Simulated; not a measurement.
# HfTi3Ni4: band edges up the ladder, part 3 of 3

Aim: the gap, band edges and levels at named points of HfTi3Ni4.

DFT PBEsol, scalar-relativistic, plane waves, PAW. The steps go on from the part before.

**5. Levels with PBEsol**

Input file input.yaml:

```yaml
crystal:
  lattice:
    - [0.8809026689, 3.9908938147, -4.7214851619]
    - [0.8809026689, -3.9908938147, -4.7214851619]
    - [-5.0851212785, 0.0, -4.4546210706]
  atoms:
    - { symbol: Hf, position: [0.8706016281, 0.1206016281, 0.3048606441] }
    - { symbol: Ti, position: [0.3571625927, 0.6071625927, 0.3116774669] }
    - { symbol: Hf, position: [0.6130194737, 0.8630194737, 0.8124935584] }
    - { symbol: Ti, position: [0.114713611, 0.364713611, 0.8029856128] }
    - { symbol: Ti, position: [0.8822332358, 0.648335816, 0.19070036] }
    - { symbol: Ti, position: [0.398335816, 0.1322332358, 0.19070036] }
    - { symbol: Ti, position: [0.630250193, 0.3983784261, 0.6912164373] }
    - { symbol: Ti, position: [0.1483784261, 0.880250193, 0.6912164373] }
    - { symbol: Ni, position: [0.6880155582, 0.4420485068, 0.0343441654] }
    - { symbol: Ni, position: [0.1920485068, 0.9380155582, 0.0343441654] }
    - { symbol: Ni, position: [0.4372857848, 0.1953919133, 0.5335220845] }
    - { symbol: Ni, position: [0.9453919133, 0.6872857848, 0.5335220845] }
    - { symbol: Ni, position: [0.056622053, 0.306622053, 0.4726969824] }
    - { symbol: Ni, position: [0.555371541, 0.805371541, 0.4613031131] }
    - { symbol: Ni, position: [0.8199746875, 0.0699746875, 0.9490251447] }
    - { symbol: Ni, position: [0.2905949791, 0.5405949791, 0.9853913831] }
basis:
  ecutwfc: 420
kpoints:
  mp_grid: { grid: [6, 6, 6] }
  band_path:
    path:
      - [0.0, 0.0, 0.0]
      - [0.16666667, 0.16666667, -0.16666667]
      - [0.16666667, -0.16666667, 0.16666667]
    npoints: 1
hamiltonian:
  xc: pbesol
scf:
  occupations: { method: gaussian, width: 0.1 }
  n_extra_bands: 11
output:
  forces: true
  stress: true
  eigenvalues: true
```

Command:

```console
dft run input.yaml --threads 4 --pin off --max-ram 10240MiB --backend cpu --events-out ev --progress --plain --runs-dir out
```

The log of the run (excerpt; [...] marks lines left out):

```text
Warning: RAYON_NUM_THREADS=4 ignored (pool sized by the plan → 4); use --threads N
scf.n_extra_bands = 11 over 134 filled bands (N_el = 268.0): the run solves 145 bands
[...]
Pseudopotentials: kind: paw
Pseudopotential: Hf, paw, valence charge 26, recommended cutoff 420 eV (normal), Hf.paw
Pseudopotential: Ti, paw, valence charge 12, recommended cutoff 420 eV (normal), Ti.paw
Pseudopotential: Ni, paw, valence charge 18, recommended cutoff 420 eV (normal), Ni.paw
[...]
  atom   5  Ti    -0.00023411     0.00112379    -0.00112653
  atom   6  Ti    -0.00023411    -0.00112379    -0.00112653
  atom   7  Ti    -0.00094779    -0.00120931    -0.00195223
  atom   8  Ti    -0.00094779     0.00120931    -0.00195223
[...]
--- Stress (GPa, compression-positive) ---
       -0.013078       0.000000      -0.020855
        0.000000       0.002469       0.000000
       -0.020855       0.000000       0.011040
  P = ⅓ Tr σ = 0.0001 GPa (0.001 kbar)
--- Band table (eV; the first three rows and the last of 68) ---
[...]
```

It took 93 s on 4 threads of Arm Neoverse V2, shared host; peak memory 2.1 GiB.

Levels at named points, in eV from the top of the last band filled by count:

```
  point  band 132  band 133  band 134  band 135  band 136  band 137
      Γ     -0.90     -0.59     -0.35      0.10      0.30      0.43
   top*     -0.64     -0.43      0.00      0.05      0.11      0.23
bottom*     -0.58     -0.52     -0.48     -0.32      0.21      0.26
```

* Points where the relaxation's level has its edges, typed into the path; another level's edges can lie beside them.

**6. All levels side by side**

```
 level  k mesh  gap (eV)  least direct gap (eV)               top at            bottom at  CPU time (s)
PBEsol   6×6×6      0.00                   0.02  (0.17, 0.17, -0.17)  (0.17, -0.17, 0.17)           370
```

Gaps are by band count over the mesh and the named points; a gap of 0 means that the bands overlap or touch.

**7. Results**

The summary covers parts 1 to 3. Changes of volume or cell count from the first structure of part 1.

```
                                                               quantity                                                                       value
                                            relaxed cell (conventional)  a = 9.606 Å, b = 7.982 Å, c = 6.760 Å, α = 90.00°, β = 120.65°, γ = 90.00°
                                                   space group (0.01 Å)                                                                  Cm (No. 8)
                                                                 volume                                                               13.93 Å³/atom
formation energy (elements from runs with the same settings, not shown)                                                               -0.42 eV/atom
                                                            gap, PBEsol                                                                     0.00 eV
```

**Reading.** Relaxation lowered the volume by 0.9 %. The shape changed too: the edges of the input's cell moved by -0.4, -0.4, -2.9 %. At PBEsol the bands touch or overlap. The runs treat Hf without spin-orbit coupling. The final runs have no spin polarisation, so no magnetic state was tried and one may lie lower.
